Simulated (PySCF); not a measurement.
# BH6NO3Si: core binding energies at several levels of theory, part 3 of 4

PySCF 2.14.0. Atoms count from 0. The steps go on from the part before.

### Step 8. Core holes by ΔSCF: SCAN, X2C

Job settings and geometry (Å):

```
{"job": {"kind": "xps", "basis": "pcX-1"}, "charge": 0, "multiplicity": 1}
N     -2.006401     0.556312     0.414515
Si    -1.172334    -0.771942    -0.281713
O      0.440589    -0.933046     0.180507
B      1.402130     0.030525     0.162810
O      1.080611     1.304975    -0.217126
O      2.688230    -0.257766     0.517252
H     -1.690162     1.491251     0.176320
H     -2.308660     0.512782     1.381271
H     -1.835668    -2.022308     0.173709
H     -1.192365    -0.631606    -1.763671
H      1.851401     1.880553    -0.206870
H      2.778185    -1.187039     0.749880
```

Level: delta-SCF UKS SCAN, pcX-1 on the ionised atom, pcseg-1 elsewhere, spin-free X2C.

What it wrote:

```text
ground state, core basis on atom 0 (N), 128 functions
  cycle   1  E = -598.93018136  |g| = 1.09e+00
  cycle   2  E = -598.59563318  |g| = 1.71e+00
  cycle   3  E = -599.14734460  |g| = 1.03e-01
  cycle   4  E = -599.14843484  |g| = 7.52e-02
  cycle   5  E = -599.14947845  |g| = 1.07e-02
  cycle   6  E = -599.14950595  |g| = 2.84e-03
  cycle   7  E = -599.14950495  |g| = 1.81e-03
  cycle   8  E = -599.14950721  |g| = 3.27e-04
  E(ground) = -599.19569520 Eh
hole in N 1s of atom 0
  cycle   1  E = -583.58953979  |g| = 1.85e+00
  cycle   2  E = -583.08109904  |g| = 1.96e+00
  cycle   3  E = -584.22495163  |g| = 3.92e-01
  cycle   4  E = -584.24968635  |g| = 2.65e-01
  cycle   5  E = -584.27542140  |g| = 5.30e-02
  cycle   6  E = -584.27629405  |g| = 2.45e-02
  cycle   7  E = -584.27650889  |g| = 4.96e-03
  cycle   8  E = -584.27651901  |g| = 1.86e-03
  cycle   9  E = -584.27651949  |g| = 1.24e-03
  cycle  10  E = -584.27652002  |g| = 4.16e-04
  E(ion) = -584.32182250 Eh   <S^2> = 0.7636   hole on atom = 1.000   binding energy = 404.739 eV
ground state, core basis on atom 1 (Si), 140 functions
  cycle   1  E = -599.24976656  |g| = 1.87e-01
  cycle   2  E = -599.24938741  |g| = 6.65e-02
  cycle   3  E = -599.24915803  |g| = 6.83e-02
  cycle   4  E = -599.25020217  |g| = 9.29e-03
  cycle   5  E = -599.25021180  |g| = 2.97e-03
  cycle   6  E = -599.25021296  |g| = 3.75e-04
  E(ground) = -599.25645440 Eh
hole in Si 1s of atom 1
  cycle   1  E = -530.30314435  |g| = 4.35e+00
  cycle   2  E = -530.52201768  |g| = 2.06e+00
  cycle   3  E = -531.04465846  |g| = 7.65e-01
  cycle   4  E = -531.29827719  |g| = 3.21e-01
  cycle   5  E = -531.33725853  |g| = 1.09e-01
  cycle   6  E = -531.34219990  |g| = 3.57e-02
  cycle   7  E = -531.34249704  |g| = 2.18e-02
  cycle   8  E = -531.34267671  |g| = 4.91e-03
  cycle   9  E = -531.34268325  |g| = 2.79e-03
  cycle  10  E = -531.34268545  |g| = 4.38e-04
  E(ion) = -531.35767522 Eh   <S^2> = 0.7520   hole on atom = 1.000   binding energy = 1847.620 eV
hole in Si 2p of atom 1
  cycle   1  E = -594.96195364  |g| = 1.23e+00
  cycle   2  E = -594.89446841  |g| = 1.04e+00
  cycle   3  E = -595.22423977  |g| = 3.09e-01
  cycle   4  E = -595.26577605  |g| = 1.09e-01
  cycle   5  E = -595.27014278  |g| = 3.64e-02
  cycle   6  E = -595.27066870  |g| = 1.54e-02
  cycle   7  E = -595.27075365  |g| = 4.64e-03
  cycle   8  E = -595.27076076  |g| = 2.05e-03
  cycle   9  E = -595.27076270  |g| = 5.10e-04
  cycle  10  E = -595.27076282  |g| = 1.61e-04
  E(ion) = -595.28786524 Eh   <S^2> = 0.7510   hole on atom = 1.003   binding energy = 107.991 eV
  2p3/2 = 107.749 eV   2p1/2 = 108.371 eV
ground state, core basis on atom 2 (O), 128 functions
  cycle   1  E = -599.15256138  |g| = 3.96e-02
  cycle   2  E = -599.15237454  |g| = 4.70e-02
  cycle   3  E = -599.15280404  |g| = 1.59e-02
  cycle   4  E = -599.15284631  |g| = 3.88e-03
  cycle   5  E = -599.15284867  |g| = 8.80e-04
  cycle   6  E = -599.15284878  |g| = 2.65e-04
  E(ground) = -599.19804596 Eh
hole in O 1s of atom 2
  cycle   1  E = -578.56472839  |g| = 2.22e+00
  cycle   2  E = -578.00118719  |g| = 2.22e+00
  cycle   3  E = -579.25385970  |g| = 5.64e-01
  cycle   4  E = -579.30647373  |g| = 3.98e-01
  cycle   5  E = -579.37483867  |g| = 5.15e-02
  cycle   6  E = -579.37562788  |g| = 2.92e-02
  cycle   7  E = -579.37594197  |g| = 6.13e-03
  cycle   8  E = -579.37595342  |g| = 2.56e-03
  cycle   9  E = -579.37595629  |g| = 1.19e-03
  cycle  10  E = -579.37595560  |g| = 2.83e-04
  E(ion) = -579.42214167 Eh   <S^2> = 0.7609   hole on atom = 1.000   binding energy = 538.130 eV
ground state, core basis on atom 3 (B), 128 functions
  cycle   1  E = -599.14965547  |g| = 4.31e-02
  cycle   2  E = -599.14907438  |g| = 6.80e-02
  cycle   3  E = -599.14990837  |g| = 8.91e-03
  cycle   4  E = -599.14992119  |g| = 4.67e-03
  cycle   5  E = -599.14992276  |g| = 5.32e-04
  cycle   6  E = -599.14992473  |g| = 1.54e-04
  E(ground) = -599.19906596 Eh
hole in B 1s of atom 3
  cycle   1  E = -591.48935551  |g| = 1.18e+00
  cycle   2  E = -589.38643291  |g| = 1.93e+00
  cycle   3  E = -591.55578843  |g| = 7.88e-01
  cycle   4  E = -591.82822071  |g| = 2.56e-01
  cycle   5  E = -591.85188785  |g| = 1.57e-01
  cycle   6  E = -591.85991918  |g| = 7.55e-02
  cycle   7  E = -591.86198784  |g| = 2.58e-02
  cycle   8  E = -591.86222108  |g| = 1.03e-02
  cycle   9  E = -591.86225847  |g| = 3.60e-03
  cycle  10  E = -591.86226412  |g| = 2.66e-03
  cycle  11  E = -591.86226683  |g| = 9.75e-04
  cycle  12  E = -591.86226783  |g| = 4.21e-04
  E(ion) = -591.91199861 Eh   <S^2> = 0.7691   hole on atom = 1.000   binding energy = 198.291 eV
ground state, core basis on atom 4 (O), 128 functions
  cycle   1  E = -599.15026791  |g| = 2.84e-02
  cycle   2  E = -599.15020721  |g| = 2.71e-02
  cycle   3  E = -599.15030779  |g| = 1.06e-02
  cycle   4  E = -599.15032635  |g| = 3.02e-03
  cycle   5  E = -599.15033008  |g| = 6.29e-04
  cycle   6  E = -599.15032644  |g| = 6.23e-05
  E(ground) = -599.19578152 Eh
hole in O 1s of atom 4
  cycle   1  E = -578.54736910  |g| = 2.21e+00
  cycle   2  E = -576.28144909  |g| = 2.52e+00
  cycle   3  E = -578.84870174  |g| = 1.03e+00
  cycle   4  E = -579.28452040  |g| = 3.41e-01
  cycle   5  E = -579.32390033  |g| = 1.19e-01
  cycle   6  E = -579.32953003  |g| = 5.23e-02
  cycle   7  E = -579.33056478  |g| = 1.88e-02
  cycle   8  E = -579.33068593  |g| = 5.68e-03
  cycle   9  E = -579.33069605  |g| = 2.64e-03
  cycle  10  E = -579.33069715  |g| = 7.32e-04
  cycle  11  E = -579.33069862  |g| = 1.34e-04
  E(ion) = -579.37777228 Eh   <S^2> = 0.7604   hole on atom = 1.000   binding energy = 539.275 eV
```

Wall time 30 s (1 thread of Arm Neoverse V2, shared host); peak memory 0.5 GiB.

Binding energies by hole, beside the orbital energy of the ground state; the difference holds orbital relaxation and, for a density functional, its self-interaction error:

| hole | stands for | environment | ΔSCF (eV; 2p as the shell's mean) | −ε (eV) | ⟨S²⟩ |
| --- | --- | --- | --- | --- | --- |
| N1s on N0 | N0 | nitrogen bonded to Si, 2 H | 404.74 | 385.3 | 0.764 |
| Si1s on Si1 | Si1 | silicon bonded to N, O, 2 H | 1847.62 | 1794.0 | 0.752 |
| Si2p on Si1 | Si1 | silicon bonded to N, O, 2 H | 107.96 | 96.7 | 0.751 |
| O1s on O2 | O2 | oxygen bonded to B, Si | 538.13 | 516.2 | 0.761 |
| B1s on B3 | B3 | boron bonded to 3 O | 198.29 | 181.5 | 0.769 |
| O1s on O4 | O4, O5 | oxygen bonded to B, H | 539.28 | 516.6 | 0.760 |

Each hole run stands for the others of its class of like atoms.

With the spin-orbit splitting: Si1 2p3/2 107.75, 2p1/2 108.37 eV. The table gives each 2p level as the mean over the whole 2p shell (two parts 2p3/2, one part 2p1/2), which differs a little from the single hole in the log.

### Step 9. X-ray photoelectron lines: SCAN, X2C

The job, as its differences from that of step 8:

```diff
@@ -1,2 +1,2 @@
-{"job": {"kind": "xps", "basis": "pcX-1"}, "charge": 0, "multiplicity": 1}
+{"job": {"kind": "xps", "basis": "def2-TZVP"}, "charge": 0, "multiplicity": 1}
 N     -2.006401     0.556312     0.414515
```

Level: delta-SCF UKS SCAN, def2-TZVP on the ionised atom, pcseg-1 elsewhere, spin-free X2C.

What it wrote:

```text
ground state, core basis on atom 0 (N), 135 functions
  cycle   1  E = -598.95713851  |g| = 1.10e+00
  cycle   2  E = -598.60842064  |g| = 1.73e+00
  cycle   3  E = -599.17964067  |g| = 9.99e-02
  cycle   4  E = -599.18069855  |g| = 7.33e-02
  cycle   5  E = -599.18168800  |g| = 1.11e-02
  cycle   6  E = -599.18171298  |g| = 3.92e-03
  cycle   7  E = -599.18171658  |g| = 1.78e-03
  cycle   8  E = -599.18171807  |g| = 3.12e-04
  E(ground) = -599.22829859 Eh
hole in N 1s of atom 0
  cycle   1  E = -583.61729502  |g| = 1.80e+00
  cycle   2  E = -583.14510926  |g| = 1.78e+00
  cycle   3  E = -584.21927216  |g| = 4.38e-01
  cycle   4  E = -584.26300995  |g| = 2.65e-01
  cycle   5  E = -584.28884864  |g| = 5.17e-02
  cycle   6  E = -584.28971517  |g| = 2.26e-02
  cycle   7  E = -584.28989790  |g| = 4.41e-03
  cycle   8  E = -584.28990753  |g| = 2.05e-03
  cycle   9  E = -584.28990915  |g| = 1.27e-03
  cycle  10  E = -584.28990854  |g| = 3.71e-04
  E(ion) = -584.33513170 Eh   <S^2> = 0.7631   hole on atom = 1.000   binding energy = 405.264 eV
ground state, core basis on atom 1 (Si), 137 functions
  cycle   1  E = -599.20465639  |g| = 5.72e-02
  cycle   2  E = -599.20467039  |g| = 5.00e-02
  cycle   3  E = -599.20505696  |g| = 1.28e-02
  cycle   4  E = -599.20508745  |g| = 3.57e-03
  cycle   5  E = -599.20508848  |g| = 7.90e-04
  cycle   6  E = -599.20508989  |g| = 4.12e-04
  E(ground) = -599.21217920 Eh
hole in Si 1s of atom 1
  cycle   1  E = -530.24163144  |g| = 2.95e+00
  cycle   2  E = -530.36527119  |g| = 1.69e+00
  cycle   3  E = -530.90160323  |g| = 6.97e-01
  cycle   4  E = -531.14489213  |g| = 2.11e-01
  cycle   5  E = -531.15960945  |g| = 8.79e-02
  cycle   6  E = -531.16302136  |g| = 2.16e-02
  cycle   7  E = -531.16317231  |g| = 8.70e-03
  cycle   8  E = -531.16319948  |g| = 2.56e-03
  cycle   9  E = -531.16320120  |g| = 1.47e-03
  cycle  10  E = -531.16320303  |g| = 3.59e-04
  E(ion) = -531.17870482 Eh   <S^2> = 0.7518   hole on atom = 1.000   binding energy = 1851.285 eV
hole in Si 2p of atom 1
  cycle   1  E = -594.91955339  |g| = 1.19e+00
  cycle   2  E = -594.82127489  |g| = 1.01e+00
  cycle   3  E = -595.16700791  |g| = 3.48e-01
  cycle   4  E = -595.22180974  |g| = 1.04e-01
  cycle   5  E = -595.22593082  |g| = 3.21e-02
  cycle   6  E = -595.22634711  |g| = 1.32e-02
  cycle   7  E = -595.22640993  |g| = 3.32e-03
  cycle   8  E = -595.22641398  |g| = 1.16e-03
  cycle   9  E = -595.22641596  |g| = 5.21e-04
  cycle  10  E = -595.22641440  |g| = 1.34e-04
  E(ion) = -595.24526909 Eh   <S^2> = 0.7510   hole on atom = 1.003   binding energy = 107.945 eV
  2p3/2 = 107.711 eV   2p1/2 = 108.324 eV
ground state, core basis on atom 2 (O), 135 functions
  cycle   1  E = -599.19660593  |g| = 7.16e-02
  cycle   2  E = -599.19406903  |g| = 1.38e-01
  cycle   3  E = -599.19750191  |g| = 8.74e-03
  cycle   4  E = -599.19751664  |g| = 3.37e-03
  cycle   5  E = -599.19751675  |g| = 8.72e-04
  cycle   6  E = -599.19751844  |g| = 1.53e-04
  E(ground) = -599.24294233 Eh
hole in O 1s of atom 2
  cycle   1  E = -578.60462728  |g| = 2.14e+00
  cycle   2  E = -578.08730999  |g| = 2.01e+00
  cycle   3  E = -579.25123867  |g| = 6.15e-01
  cycle   4  E = -579.33982308  |g| = 3.75e-01
  cycle   5  E = -579.39896277  |g| = 5.80e-02
  cycle   6  E = -579.40005837  |g| = 2.76e-02
  cycle   7  E = -579.40033819  |g| = 5.63e-03
  cycle   8  E = -579.40034688  |g| = 2.57e-03
  cycle   9  E = -579.40035083  |g| = 1.22e-03
  cycle  10  E = -579.40034956  |g| = 3.18e-04
  E(ion) = -579.44679044 Eh   <S^2> = 0.7607   hole on atom = 1.000   binding energy = 538.681 eV
ground state, core basis on atom 3 (B), 135 functions
  cycle   1  E = -599.17153794  |g| = 1.01e-01
  cycle   2  E = -599.16773423  |g| = 1.76e-01
  cycle   3  E = -599.17328820  |g| = 1.61e-02
  cycle   4  E = -599.17334038  |g| = 4.65e-03
  cycle   5  E = -599.17334475  |g| = 1.44e-03
  cycle   6  E = -599.17334659  |g| = 2.82e-04
  E(ground) = -599.22212829 Eh
hole in B 1s of atom 3
  cycle   1  E = -591.51354004  |g| = 1.16e+00
  cycle   2  E = -589.45292260  |g| = 1.81e+00
  cycle   3  E = -591.53906903  |g| = 8.25e-01
  cycle   4  E = -591.83597926  |g| = 2.75e-01
  cycle   5  E = -591.86453492  |g| = 1.72e-01
  cycle   6  E = -591.87503286  |g| = 8.10e-02
  cycle   7  E = -591.87742871  |g| = 2.83e-02
  cycle   8  E = -591.87773104  |g| = 8.96e-03
  cycle   9  E = -591.87776173  |g| = 2.89e-03
  cycle  10  E = -591.87776425  |g| = 2.27e-03
  cycle  11  E = -591.87776537  |g| = 8.12e-04
  cycle  12  E = -591.87776665  |g| = 2.82e-04
  E(ion) = -591.92786180 Eh   <S^2> = 0.7646   hole on atom = 1.000   binding energy = 198.487 eV
ground state, core basis on atom 4 (O), 135 functions
  cycle   1  E = -599.19376006  |g| = 4.94e-02
  cycle   2  E = -599.19285241  |g| = 8.59e-02
  cycle   3  E = -599.19412041  |g| = 6.23e-03
  cycle   4  E = -599.19412893  |g| = 2.66e-03
  cycle   5  E = -599.19413011  |g| = 8.10e-04
  cycle   6  E = -599.19412871  |g| = 2.01e-04
  E(ground) = -599.24009697 Eh
hole in O 1s of atom 4
  cycle   1  E = -578.58428707  |g| = 2.13e+00
  cycle   2  E = -576.34430875  |g| = 2.31e+00
  cycle   3  E = -578.82112449  |g| = 1.08e+00
  cycle   4  E = -579.30813442  |g| = 3.38e-01
  cycle   5  E = -579.34667349  |g| = 1.33e-01
  cycle   6  E = -579.35399082  |g| = 5.19e-02
  cycle   7  E = -579.35498098  |g| = 2.14e-02
  cycle   8  E = -579.35513977  |g| = 5.82e-03
  cycle   9  E = -579.35514896  |g| = 2.69e-03
  cycle  10  E = -579.35515112  |g| = 8.45e-04
  cycle  11  E = -579.35515211  |g| = 1.47e-04
  E(ion) = -579.40231284 Eh   <S^2> = 0.7602   hole on atom = 1.000   binding energy = 539.814 eV
```

Run time: 31 s. Hardware: 1 thread of Arm Neoverse V2, shared host; peak memory 0.5 GiB.

Binding energies by hole, beside the orbital energy of the ground state; the difference holds orbital relaxation and, for a density functional, its self-interaction error:

| hole | stands for | environment | ΔSCF (eV; 2p as the shell's mean) | −ε (eV) | ⟨S²⟩ |
| --- | --- | --- | --- | --- | --- |
| N1s on N0 | N0 | nitrogen bonded to Si, 2 H | 405.26 | 385.4 | 0.763 |
| Si1s on Si1 | Si1 | silicon bonded to N, O, 2 H | 1851.29 | 1794.8 | 0.752 |
| Si2p on Si1 | Si1 | silicon bonded to N, O, 2 H | 107.92 | 96.6 | 0.751 |
| O1s on O2 | O2 | oxygen bonded to B, Si | 538.68 | 516.3 | 0.761 |
| B1s on B3 | B3 | boron bonded to 3 O | 198.49 | 181.5 | 0.765 |
| O1s on O4 | O4, O5 | oxygen bonded to B, H | 539.81 | 516.8 | 0.760 |

Each hole run stands for the others of its class of like atoms.

With the spin-orbit splitting: Si1 2p3/2 107.71, 2p1/2 108.32 eV. The table gives each 2p level as the mean over the whole 2p shell (two parts 2p3/2, one part 2p1/2), which differs a little from the single hole in the log.

(Part 3 of 4 ends here.)
